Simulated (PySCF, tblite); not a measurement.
# CH2Cl4Si: bond homolysis, part 4 of 4

tblite 0.8.0 and PySCF 2.14.0. Atoms count from 0. The steps go on from the part before.

## (27) Single point (Cl radical): M06-2X/ma-def2-SVP

Geometry: atom.

Job settings and geometry (Å):

```
{"job": {"kind": "sp", "xc": "M06-2X", "basis": "ma-def2-SVP", "grid": 3}, "charge": 0, "multiplicity": 2}
Cl     0.000000     0.000000     0.000000
```

Standard output:

```text
coarse grid: 6320 points
cycle   1  E = -459.9807871532  dE = -1.266e-01  |g| = 5.324e-02  |ddm| = 6.468e-01
cycle   2  E = -459.9827636945  dE = -1.977e-03  |g| = 1.515e-02  |ddm| = 6.695e-02
cycle   3  E = -459.9829001573  dE = -1.365e-04  |g| = 5.501e-03  |ddm| = 2.837e-02
cycle   4  E = -459.9829187764  dE = -1.862e-05  |g| = 5.898e-04  |ddm| = 7.263e-03
cycle   5  E = -459.9829191793  dE = -4.028e-07  |g| = 7.319e-05  |ddm| = 1.386e-03
final grid: 18880 points
cycle   6  E = -459.9833484875  dE = -1.416e-06  |g| = 7.602e-04  |ddm| = 4.151e-03
cycle   7  E = -459.9833487178  dE = -2.303e-07  |g| = 3.587e-04  |ddm| = 1.428e-03
cycle   8  E = -459.9833487795  dE = -6.165e-08  |g| = 1.142e-05  |ddm| = 4.865e-04
cycle   9  E = -459.9833487796  dE = -1.134e-10  |g| = 8.851e-07  |ddm| = 2.226e-05
converged SCF energy = -459.9833487796
```

Run time: 0.38 s. Hardware: 1 thread of Intel Xeon at 2.60GHz, shared host.

## (28) Single point (CH2Cl radical): M06-2X/ma-def2-SVP

Geometry: PBE0-D3(BJ)/def2-SVP.

Job settings and geometry (Å):

```
{"job": {"kind": "sp", "xc": "M06-2X", "basis": "ma-def2-SVP", "grid": 3}, "charge": 0, "multiplicity": 2}
Cl    -1.886817     1.209352     0.046399
C     -1.271088    -0.347545    -0.221882
H     -0.982718    -0.617179    -1.237524
H     -1.190935    -1.021406     0.630701
```

Standard output:

```text
coarse grid: 16440 points
cycle   1  E = -499.2179268085  dE =  7.299e-02  |g| = 1.353e-01  |ddm| = 1.350e+00
cycle   2  E = -499.2224757340  dE = -4.549e-03  |g| = 1.266e-01  |ddm| = 2.892e-01
cycle   3  E = -499.2313173370  dE = -8.842e-03  |g| = 1.720e-02  |ddm| = 1.350e-01
cycle   4  E = -499.2316836394  dE = -3.663e-04  |g| = 5.834e-03  |ddm| = 3.269e-02
cycle   5  E = -499.2317425585  dE = -5.892e-05  |g| = 2.541e-03  |ddm| = 1.390e-02
cycle   6  E = -499.2317535569  dE = -1.100e-05  |g| = 5.956e-04  |ddm| = 6.710e-03
cycle   7  E = -499.2317541499  dE = -5.930e-07  |g| = 1.860e-04  |ddm| = 1.608e-03
final grid: 52616 points
cycle   8  E = -499.2318311603  dE = -3.965e-06  |g| = 7.517e-04  |ddm| = 6.778e-03
cycle   9  E = -499.2318314215  dE = -2.612e-07  |g| = 4.691e-04  |ddm| = 1.371e-03
cycle  10  E = -499.2318315337  dE = -1.122e-07  |g| = 9.335e-05  |ddm| = 6.584e-04
cycle  11  E = -499.2318315402  dE = -6.522e-09  |g| = 5.776e-05  |ddm| = 1.615e-04
converged SCF energy = -499.2318315402
```

Run time: 1.9 s. Hardware: 1 thread of Intel Xeon at 2.60GHz, shared host.

## (29) Single point (SiCl₃ radical): M06-2X/ma-def2-SVP

Geometry: PBE0-D3(BJ)/def2-SVP.

Job settings and geometry (Å):

```
{"job": {"kind": "sp", "xc": "M06-2X", "basis": "ma-def2-SVP", "grid": 3}, "charge": 0, "multiplicity": 2}
Si     0.832801     0.120058     0.114639
Cl     1.875358    -1.621707    -0.216649
Cl     1.441155     1.529292    -1.254620
Cl     1.242585     0.797767     2.014859
```

Standard output:

```text
coarse grid: 25360 points
cycle   1  E = -1669.5742198240  dE =  3.994e-01  |g| = 2.892e-01  |ddm| = 1.874e+00
cycle   2  E = -1669.5733276751  dE =  8.921e-04  |g| = 3.174e-01  |ddm| = 1.035e+00
cycle   3  E = -1669.6345312560  dE = -6.120e-02  |g| = 1.570e-02  |ddm| = 4.679e-01
cycle   4  E = -1669.6350814228  dE = -5.502e-04  |g| = 5.760e-03  |ddm| = 8.150e-02
cycle   5  E = -1669.6351623253  dE = -8.090e-05  |g| = 1.701e-03  |ddm| = 3.910e-02
cycle   6  E = -1669.6351684725  dE = -6.147e-06  |g| = 6.442e-04  |ddm| = 1.047e-02
final grid: 75824 points
cycle   7  E = -1669.6352389084  dE = -6.600e-06  |g| = 1.518e-03  |ddm| = 1.261e-02
cycle   8  E = -1669.6352393149  dE = -4.065e-07  |g| = 1.320e-03  |ddm| = 3.603e-03
cycle   9  E = -1669.6352402712  dE = -9.563e-07  |g| = 1.397e-04  |ddm| = 1.873e-03
cycle  10  E = -1669.6352402877  dE = -1.656e-08  |g| = 4.429e-05  |ddm| = 3.821e-04
cycle  11  E = -1669.6352402914  dE = -3.695e-09  |g| = 1.068e-05  |ddm| = 2.528e-04
converged SCF energy = -1669.6352402914
```

It took 5.9 s on 1 thread of Intel Xeon at 2.60GHz, shared host.

## (30) Single point (CH2Cl3Si radical, [CH2][Si](Cl)(Cl)Cl): M06-2X/ma-def2-SVP

Geometry: PBE0-D3(BJ)/def2-SVP.

Job settings and geometry (Å):

```
{"job": {"kind": "sp", "xc": "M06-2X", "basis": "ma-def2-SVP", "grid": 3}, "charge": 0, "multiplicity": 2}
C     -0.852630    -0.404912    -0.235942
Si     0.898277    -0.025291     0.105543
Cl     2.069801    -1.698380    -0.105228
Cl     1.587776     1.382672    -1.215398
Cl     1.102461     0.681731     2.018188
H     -1.211636    -0.568637    -1.257103
H     -1.587493    -0.516840     0.566978
```

Standard output:

```text
coarse grid: 35488 points
cycle   1  E = -1708.8406031517  dE =  4.813e-01  |g| = 2.853e-01  |ddm| = 1.991e+00
cycle   2  E = -1708.8447222948  dE = -4.119e-03  |g| = 2.960e-01  |ddm| = 8.746e-01
cycle   3  E = -1708.8952148811  dE = -5.049e-02  |g| = 1.963e-02  |ddm| = 4.421e-01
cycle   4  E = -1708.8955971776  dE = -3.823e-04  |g| = 7.726e-03  |ddm| = 4.415e-02
cycle   5  E = -1708.8956511392  dE = -5.396e-05  |g| = 2.805e-03  |ddm| = 1.417e-02
cycle   6  E = -1708.8956598229  dE = -8.684e-06  |g| = 1.041e-03  |ddm| = 6.040e-03
final grid: 109560 points
cycle   7  E = -1708.8956784922  dE = -9.086e-06  |g| = 1.916e-03  |ddm| = 1.341e-02
cycle   8  E = -1708.8956795739  dE = -1.082e-06  |g| = 1.500e-03  |ddm| = 4.287e-03
cycle   9  E = -1708.8956807818  dE = -1.208e-06  |g| = 2.373e-04  |ddm| = 2.000e-03
cycle  10  E = -1708.8956808335  dE = -5.166e-08  |g| = 1.247e-04  |ddm| = 4.654e-04
cycle  11  E = -1708.8956808517  dE = -1.822e-08  |g| = 2.976e-05  |ddm| = 2.998e-04
cycle  12  E = -1708.8956808524  dE = -7.249e-10  |g| = 1.050e-05  |ddm| = 5.873e-05
converged SCF energy = -1708.8956808524
```

Wall time 13 s (1 thread of Intel Xeon at 2.60GHz, shared host); peak memory 0.67 GiB.

## (31) Bond homolysis: M06-2X/ma-def2-SVP

This step combines the energies above: geometries from PBE0-D3(BJ)/def2-SVP, zero-point and thermal terms from GFN2-xTB.

Job settings and geometry (Å):

```
{"job": {"kind": "bd", "cap": 8, "geom": {"xc": "PBE0", "basis": "def2-SVP", "d3": "d3bj", "grid": 1}, "level": {"xc": "M06-2X", "basis": "ma-def2-SVP", "grid": 3}}, "charge": 0, "multiplicity": 1}
Cl    -1.969717     1.181893     0.046361
C     -0.965828    -0.272866    -0.163365
Si     0.841180     0.118625     0.109042
Cl     1.897977    -1.613757    -0.179366
Cl     1.474328     1.516802    -1.235130
Cl     1.159770     0.797263     2.008526
H     -1.112224    -0.664556    -1.181271
H     -1.295995    -1.040756     0.552128
```

Output (the driver's rows laid out field by field):

```text
homolysis bond by bond, M06-2X/ma-def2-SVP // PBE0-D3(BJ)/def2-SVP

row 1
  atoms                   1 6
  elements                C H
  length                  1.1004
  fragments               formula CHCl4Si, charge 0, multiplicity 2, smiles Cl[CH][Si](Cl)(Cl)Cl, kept yes, pieces 1, point_group C1, largest_spin C 0.881; formula H, charge 0, multiplicity 2, smiles [H], kept yes, pieces 1
  electronic              421.7
  zero_kelvin             388.39
  enthalpy                394.93
  free_energy             358.09

row 2
  atoms                   2 3
  elements                Si Cl
  length                  2.0497
  fragments               formula CH2Cl3Si, charge 0, multiplicity 2, smiles ClC[Si](Cl)Cl, kept yes, pieces 1, point_group Cs, largest_spin Si 0.78; formula Cl, charge 0, multiplicity 2, smiles [Cl], kept yes, pieces 1
  electronic              451.39
  zero_kelvin             446.4
  enthalpy                448.5
  free_energy             406.82

row 3
  atoms                   1 2
  elements                C Si
  length                  1.8689
  fragments               formula CH2Cl, charge 0, multiplicity 2, smiles [CH2]Cl, kept yes, pieces 1, point_group C2v, largest_spin C 0.988; formula Cl3Si, charge 0, multiplicity 2, smiles Cl[Si](Cl)Cl, kept yes, pieces 1, point_group C3v, largest_spin Si 0.751
  electronic              368.15
  zero_kelvin             351.5
  enthalpy                355.21
  free_energy             301.14

row 4
  atoms                   0 1
  elements                Cl C
  length                  1.7799
  fragments               formula Cl, charge 0, multiplicity 2, smiles [Cl], kept yes, pieces 1; formula CH2Cl3Si, charge 0, multiplicity 2, smiles [CH2][Si](Cl)(Cl)Cl, kept yes, pieces 1, point_group C1, largest_spin C 1.016
  electronic              336.75
  zero_kelvin             323.02
  enthalpy                327.63
  free_energy             280.05
```

Run time: 62 s. Hardware: 1 thread of Intel Xeon at 2.60GHz, shared host; peak memory 0.67 GiB.

Dissociation energies (kJ/mol, gas phase, 298 K for the thermal columns):

```csv
bond,fragments,electronic,enthalpy,free energy
C1–H6,Cl[CH][Si](Cl)(Cl)Cl + [H],421.7,394.9,358.1
Si2–Cl3,ClC[Si](Cl)Cl + [Cl],451.4,448.5,406.8
C1–Si2,[CH2]Cl + Cl[Si](Cl)Cl,368.1,355.2,301.1
Cl0–C1,[Cl] + [CH2][Si](Cl)(Cl)Cl,336.8,327.6,280.1
```

## (32) Outcome

This closing draws on all 4 parts.

| quantity | value |
| --- | --- |
| strongest single infrared mode (GFN2-xTB) | 749 cm⁻¹, 97 km/mol |
| zero-point energy (GFN2-xTB) | 20.3 kcal/mol |
| point group | Cs |
| rotational constants (main isotopes) | 1.40, 0.86, 0.82 GHz |
| bond enthalpy (ΔH), C1–H6 (M06-2X/def2-TZVP) | 393.5 kJ/mol |
| bond enthalpy (ΔH), Si2–Cl3 (M06-2X/def2-TZVP) | 462.2 kJ/mol |
| bond enthalpy (ΔH), C1–Si2 (M06-2X/def2-TZVP) | 351.1 kJ/mol |
| bond enthalpy (ΔH), Cl0–C1 (M06-2X/def2-TZVP) | 335.3 kJ/mol |
| bond enthalpy (ΔH), C1–H6 (M06-2X/ma-def2-SVP) | 394.9 kJ/mol |
| bond enthalpy (ΔH), Si2–Cl3 (M06-2X/ma-def2-SVP) | 448.5 kJ/mol |

**Reading.** No mode is imaginary among the 18: a minimum at this level. The strongest single mode, at 749 cm⁻¹, moves mainly C1. GFN2-xTB is a fitted tight-binding method: band positions and strengths are rough. Its intensities can rank the bands wrongly. Over 5 steps the energy fell by 0.077 eV; of the close pairs, C1–Si2 changed most, 1.922 to 1.869 Å (PBE0/def2-SVP). At M06-2X/def2-TZVP the bond enthalpy (ΔH) runs from 335.3 kJ/mol (Cl0–C1) to 462.2 kJ/mol (Si2–Cl3). At M06-2X/ma-def2-SVP the bond enthalpy (ΔH) runs from 327.6 kJ/mol (Cl0–C1) to 448.5 kJ/mol (Si2–Cl3).
